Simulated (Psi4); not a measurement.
# UM06-L/6-31G(d) (spherical functions) run of CH3Cl2Si (SMILES [CH2][SiH](Cl)Cl)

Aim: the vertical doublet–quartet gap of CH3Cl2Si at UM06-L/6-31G* (spherical functions), from 2 runs. 

The calculation is run with Psi4 1.11.

3 further runs of the same task are left out: 3 that didn't finish.

## Step 1: The system as given

CH3Cl2Si: 7 atoms, total charge 0, spin state doublet. As SMILES, `[CH2][SiH](Cl)Cl`. The shape is that of a PBE0-D4/def2-TZVP optimisation. This is one conformer, not always the lowest.

Bond lengths: C1–Si2 1.823 Å, Si2–Cl3 2.049 Å, Si2–Cl4 2.049 Å, C1–H5 1.085 Å, C1–H6 1.085 Å, Si2–H7 1.475 Å. Angles: C1–Si2–Cl3 110.0°, C1–Si2–Cl4 110.0°, Cl3–Si2–Cl4 107.9°, C1–Si2–H7 112.5°, Cl3–Si2–H7 108.1°, Cl4–Si2–H7 108.2°, Si2–C1–H5 122.1°, Si2–C1–H6 122.1°, H5–C1–H6 115.8°.

## Step 2: A single-point energy at UM06-L/6-31G(d) (spherical functions)

The input, job.json:

```json
{
  "schema_name": "qcschema_input",
  "schema_version": 1,
  "molecule": {
    "schema_name": "qcschema_molecule",
    "schema_version": 2,
    "symbols": ["C", "Si", "Cl", "Cl", "H", "H", "H"],
    "geometry": [-1.30901329, 1.68676954, 0.37322091, 0.88117929, -0.9439182, -0.00736993, 3.0118455, -0.44484153, -3.20176297, -1.0847028, -4.2566081, -0.39533071, -2.73575651, 2.13009929, -1.0308456, -1.26384883, 2.91131207, 2.01728264, 2.61632582, -1.21131445, 2.15806723],
    "molecular_charge": 0,
    "molecular_multiplicity": 2,
    "fix_symmetry": "c1",
    "fix_com": true,
    "fix_orientation": true
  },
  "driver": "energy",
  "model": {
    "method": "m06-l",
    "basis": "6-31G*"
  },
  "keywords": {
    "reference": "uks",
    "puream": true,
    "e_convergence": 1e-09,
    "d_convergence": 1e-08,
    "scf_type": "pk",
    "dft_radial_points": 99,
    "dft_spherical_points": 590,
    "maxiter": 100,
    "scf_properties": ["DIPOLE", "LOWDIN_CHARGES", "QUADRUPOLE"]
  }
}
```

The run is started by

```
$ psi4 --qcschema job.json -n 1 --memory 2200MB
```

stdout:

```text
Psi4 1.11 release

   => Loading Basis Set <=

    Name: 6-31G*
    Role: ORBITAL
    Keyword: BASIS

         ---------------------------------------------------------
                                   SCF
                              UKS Reference
                        1 Threads,   2098 MiB Core
         ---------------------------------------------------------

  ==> Geometry <==

    Molecular point group: c1
    Full point group: C1

    Geometry (in Bohr), charge = 0, multiplicity = 2:

       Center              X                  Y                   Z               Mass
    ------------   -----------------  -----------------  -----------------  -----------------
         C           -1.309013290000     1.686769540000     0.373220910000    12.000000000000
         SI           0.881179290000    -0.943918200000    -0.007369930000    27.976926534650
         CL           3.011845500000    -0.444841530000    -3.201762970000    34.968852682000
         CL          -1.084702800000    -4.256608100000    -0.395330710000    34.968852682000
         H           -2.735756510000     2.130099290000    -1.030845600000     1.007825032230
         H           -1.263848830000     2.911312070000     2.017282640000     1.007825032230
         H            2.616325820000    -1.211314450000     2.158067230000     1.007825032230

  Running in c1 symmetry.

  Rotational constants: A =      0.08179  B =      0.07331  C =      0.04136 [cm^-1]
  Rotational constants: A =   2452.04006  B =   2197.72403  C =   1239.95876 [MHz]
  Nuclear repulsion =  261.789143725078929

  Charge       = 0
  Multiplicity = 2
  Electrons    = 57
  Nalpha       = 29
  Nbeta        = 28

  ==> Algorithm <==

  SCF Algorithm Type is PK.
  DIIS enabled.
  MOM disabled.
  Fractional occupation disabled.
  Guess Type is SAD.
  Energy threshold   = 1.00e-09
  Density threshold  = 1.00e-08
  Integral threshold = 1.00e-12

  ==> Primary Basis <==

  Basis Set: 6-31G*
    Blend: 6-31G*
    Number of shells: 36
    Number of basis functions: 74
    Number of Cartesian functions: 78
    Spherical Harmonics?: true
    Max angular momentum: 2

  ==> DFT Potential <==

   => LibXC <=

    Version 7.1.2

   => Composite Functional: M06-L <=

    M06-L Meta-GGA XC Functional

    Deriv               =              1
    GGA                 =           TRUE
    Meta                =           TRUE

    Exchange Hybrid     =          FALSE
    MP2 Hybrid          =          FALSE

   => Exchange Functionals <=

    1.0000   XC_MGGA_X_M06_L

   => Correlation Functionals <=

    1.0000   XC_MGGA_C_M06_L

   => LibXC Density Thresholds  <==

    XC_MGGA_C_M06_L:  1.00E-12
    XC_MGGA_X_M06_L:  1.00E-15

   => Molecular Quadrature <=

    Radial Scheme          =       TREUTLER
    Pruning Scheme         =           NONE
    Nuclear Scheme         =       TREUTLER

    Blocking Scheme        =         OCTREE
    BS radius alpha        =              1
    Pruning alpha          =              1
    Radial Points          =             99
    Spherical Points       =            590
    Total Points           =         385341
    Total Blocks           =           2815
    Max Points             =            256
    Max Functions          =             71
    Weights Tolerance      =       1.00E-15

  ==> Integral Setup <==

  Using in-core PK algorithm.
   Calculation information:
      Number of atoms:                   7
      Number of AO shells:              36
      Number of primitives:            108
      Number of atomic orbitals:        78
      Number of basis functions:        74

      Integral cutoff                 1.00e-12
      Number of threads:                 1

  Performing in-core PK
  Using 7703400 doubles for integral storage.
  We computed 194879 shell quartets total.
  Whereas there are 222111 unique shell quartets.

  ==> DiskJK: Disk-Based J/K Matrices <==

    J tasked:                  Yes
    K tasked:                   No
    wK tasked:                  No
    Memory [MiB]:              228
    Schwarz Cutoff:          1E-12

  Cached 50.0% of DFT collocation blocks in 0.779 [GiB].

  Minimum eigenvalue in the overlap matrix is 9.5649875057E-03.
  Reciprocal condition number of the overlap matrix is 2.2277446804E-03.
    Using symmetric orthogonalization.

  ==> Pre-Iterations <==

  SCF Guess: Superposition of Atomic Densities via on-the-fly atomic UHF (no occupation information).

   -------------------------
    Irrep   Nso     Nmo
   -------------------------
     A         74      74
   -------------------------
    Total      74      74
   -------------------------

  ==> Iterations <==

                        Total Energy        Delta E     RMS |[F,P]|

   @UKS iter SAD: -1249.48967080423336   -1.24949e+03   0.00000e+00
   @UKS iter   1: -1249.60838818361594   -1.18717e-01   6.94819e-03 DIIS/ADIIS
   @UKS iter   2: -1249.53204801383117    7.63402e-02   8.18617e-03 DIIS/ADIIS
   @UKS iter   3: -1249.76928628050314   -2.37238e-01   9.82461e-04 DIIS/ADIIS
   @UKS iter   4: -1249.77225835088370   -2.97207e-03   3.99199e-04 DIIS/ADIIS
   @UKS iter   5: -1249.77280655050708   -5.48200e-04   1.18791e-04 DIIS/ADIIS
   @UKS iter   6: -1249.77285558873382   -4.90382e-05   5.72945e-05 DIIS
   @UKS iter   7: -1249.77286697884597   -1.13901e-05   1.26332e-05 DIIS
   @UKS iter   8: -1249.77286757612842   -5.97282e-07   4.04977e-06 DIIS
   @UKS iter   9: -1249.77286764361156   -6.74831e-08   9.36370e-07 DIIS
   @UKS iter  10: -1249.77286764735527   -3.74371e-09   2.69344e-07 DIIS
   @UKS iter  11: -1249.77286764763630   -2.81034e-10   6.01685e-08 DIIS
   @UKS iter  12: -1249.77286764764835   -1.20508e-11   1.54295e-08 DIIS
   @UKS iter  13: -1249.77286764764926   -9.09495e-13   8.04123e-09 DIIS
  Energy and wave function converged.

  ==> Post-Iterations <==

   Electrons on quadrature grid:
      Nalpha   =   29.0000001593 ; deviation = 1.593e-07
      Nbeta    =   27.9999997723 ; deviation = -2.277e-07
      Ntotal   =   56.9999999316 ; deviation = -6.839e-08

   @Spin Contamination Metric:   6.181679466E-03
   @S^2 Expected:                7.500000000E-01
   @S^2 Observed:                7.561816795E-01
   @S   Expected:                5.000000000E-01
   @S   Observed:                5.000000000E-01

    Orbital Energies [Eh]
    ---------------------

    Alpha Occupied:

       1A   -101.173340     2A   -101.173281     3A    -65.900335
       4A    -10.095391     5A     -9.408426     6A     -9.408361
       7A     -7.115608     8A     -7.115550     9A     -7.108703
      10A     -7.108644    11A     -7.108443    12A     -7.108381
      13A     -5.314675    14A     -3.626329    15A     -3.624257
      16A     -3.620973    17A     -0.820918    18A     -0.795497
      19A     -0.688190    20A     -0.505802    21A     -0.429403
      22A     -0.393198    23A     -0.381791    24A     -0.373960
      25A     -0.318542    26A     -0.314266    27A     -0.302551
      28A     -0.297841    29A     -0.242198

    Alpha Virtual:

      30A     -0.004117    31A      0.029314    32A      0.048362
      33A      0.063714    34A      0.134110    35A      0.154983
      36A      0.196194    37A      0.211982    38A      0.231349
      39A      0.282323    40A      0.380038    41A      0.398608
      42A      0.417337    43A      0.423364    44A      0.487311
      45A      0.501420    46A      0.505882    47A      0.517582
      48A      0.527230    49A      0.557373    50A      0.622383
      51A      0.646009    52A      0.682179    53A      0.708919
      54A      0.792178    55A      0.822310    56A      0.835929
      57A      0.837826    58A      0.843953    59A      0.844886
      60A      0.853219    61A      0.879318    62A      0.887480
      63A      0.917517    64A      0.925744    65A      0.980180
      66A      1.021364    67A      1.133821    68A      1.283466
      69A      1.303365    70A      1.594259    71A      1.738588
      72A      1.997537    73A      2.150537    74A      2.188052

    Beta Occupied:

       1A   -101.173077     2A   -101.173005     3A    -65.900434
       4A    -10.082380     5A     -9.408236     6A     -9.408163
       7A     -7.115234     8A     -7.115152     9A     -7.108327
      10A     -7.108257    11A     -7.108172    12A     -7.108097
      13A     -5.314778    14A     -3.626337    15A     -3.624405
      16A     -3.621231    17A     -0.819157    18A     -0.794048
      19A     -0.638478    20A     -0.500819    21A     -0.416095
      22A     -0.389456    23A     -0.377175    24A     -0.370139
      25A     -0.316908    26A     -0.311346    27A     -0.300706
      28A     -0.295380

    Beta Virtual:

      29A     -0.127740    30A     -0.003107    31A      0.049297
      32A      0.058032    33A      0.065260    34A      0.132659
      35A      0.152033    36A      0.189745    37A      0.203436
      38A      0.227818    39A      0.287646    40A      0.382404
      41A      0.400369    42A      0.418960    43A      0.445161
      44A      0.487764    45A      0.503749    46A      0.504644
      47A      0.518529    48A      0.526430    49A      0.565087
      50A      0.647074    51A      0.667428    52A      0.681346
      53A      0.720609    54A      0.797728    55A      0.804686
      56A      0.830020    57A      0.838015    58A      0.845439
      59A      0.845685    60A      0.846485    61A      0.855980
      62A      0.880939    63A      0.922911    64A      0.925121
      65A      0.983771    66A      1.032984    67A      1.140292
      68A      1.285910    69A      1.304964    70A      1.655599
      71A      1.821716    72A      2.026591    73A      2.150537
      74A      2.210530

    Final Occupation by Irrep:
              A
    DOCC [    28 ]
    SOCC [     1 ]
    NA   [    29 ]
    NB   [    28 ]

  @UKS Final Energy: -1249.77286764764926

   => Energetics <=

    Nuclear Repulsion Energy =            261.7891437250789295
    One-Electron Energy =               -2246.7322733654609692
    Two-Electron Energy =                 819.2455649387186440
    DFT Exchange-Correlation Energy =     -84.0753029459858965
    Empirical Dispersion Energy =           0.0000000000000000
    VV10 Nonlocal Energy =                  0.0000000000000000
    Total Energy =                      -1249.7728676476492637

  UHF NO Occupations:
  HONO-2 :   27  A 1.9994450
  HONO-1 :   28  A 1.9977854
  HONO-0 :   29  A 1.0000000
  LUNO+0 :   30  A 0.0022146
  LUNO+1 :   31  A 0.0005550
  LUNO+2 :   32  A 0.0001881
  LUNO+3 :   33  A 0.0001030

Computation Completed

Properties will be evaluated at   0.000000,   0.000000,   0.000000 [a0]

Properties computed using the SCF density matrix

 Multipole Moments:

 ------------------------------------------------------------------------------------
     Multipole            Electronic (a.u.)      Nuclear  (a.u.)        Total (a.u.)
 ------------------------------------------------------------------------------------

 L = 1.  Multiply by 2.5417464519 to convert [e a0] to [Debye]
 Dipole X            :        -36.1502267           35.8605767           -0.2896500
 Dipole Y            :         79.9108481          -79.1887844            0.7220637
 Dipole Z            :         56.4269811          -55.8699418            0.5570392
 Magnitude           :                                                    0.9568520

 L = 2.  Multiply by 1.3450342976 to convert [e a0^2] to [Debye ang]
 Quadrupole XX       :       -245.5482777          211.2910994          -34.2571782
 Quadrupole XY       :        -19.4352938           18.1463695           -1.2889243
 Quadrupole XZ       :        155.3028782         -153.7502008            1.5526773
 Quadrupole YY       :       -390.4918620          355.4073751          -35.0844870
 Quadrupole YZ       :        -57.7026542           57.7574220            0.0547678
 Quadrupole ZZ       :       -221.8060759          187.5545818          -34.2514940
 Traceless XX        :         40.4004609          -40.1265860            0.2738749
 Traceless YY        :       -104.5431235          103.9896896           -0.5534339
 Traceless ZZ        :         64.1426627          -63.8631036            0.2795591

 ------------------------------------------------------------------------------------
  Lowdin Charges: (a.u.)
   Center  Symbol    Alpha    Beta     Spin     Total
       1     C     3.70241  2.72450  0.97792 -0.42691
       2    SI     6.79631  6.75754  0.03877  0.44615
       3    CL     8.59077  8.56419  0.02659 -0.15496
       4    CL     8.59009  8.56467  0.02542 -0.15476
       5     H     0.39916  0.43195 -0.03279  0.16888
       6     H     0.39874  0.43157 -0.03284  0.16969
       7     H     0.52251  0.52558 -0.00307 -0.04810

  Total alpha = 29.00000, Total beta = 28.00000, Total charge = -0.00000

	total time  =         70 seconds =       1.17 minutes

    Psi4 run time: 0:01:10.33
```

The result, in JSON:

```text
{
 "driver": "energy",
 "model": {
  "method": "m06-l",
  "basis": "6-31G*"
 },
 "success": true,
 "return_result": -1249.7728676476493,
 "properties": {
  "calcinfo_nbasis": 74,
  "calcinfo_nmo": 74,
  "calcinfo_nalpha": 29,
  "calcinfo_nbeta": 28,
  "calcinfo_natom": 7,
  "nuclear_repulsion_energy": 261.78914372507893,
  "return_energy": -1249.7728676476493,
  "scf_one_electron_energy": -2246.732273365461,
  "scf_two_electron_energy": 819.2455649387186,
  "scf_xc_energy": -84.0753029459859,
  "scf_dipole_moment": [-0.28964999516151835, 0.7220636932017044, 0.5570392392228669],
  "scf_total_energy": -1249.7728676476493,
  "scf_iterations": 13
 }
}
```

Wall time 73 s (1 thread of Intel Xeon Platinum 8259CL at 2.50GHz (Skylake/Cascade Lake), shared host); peak memory 1.1 GiB.

(Continued in part 2 of 2.)
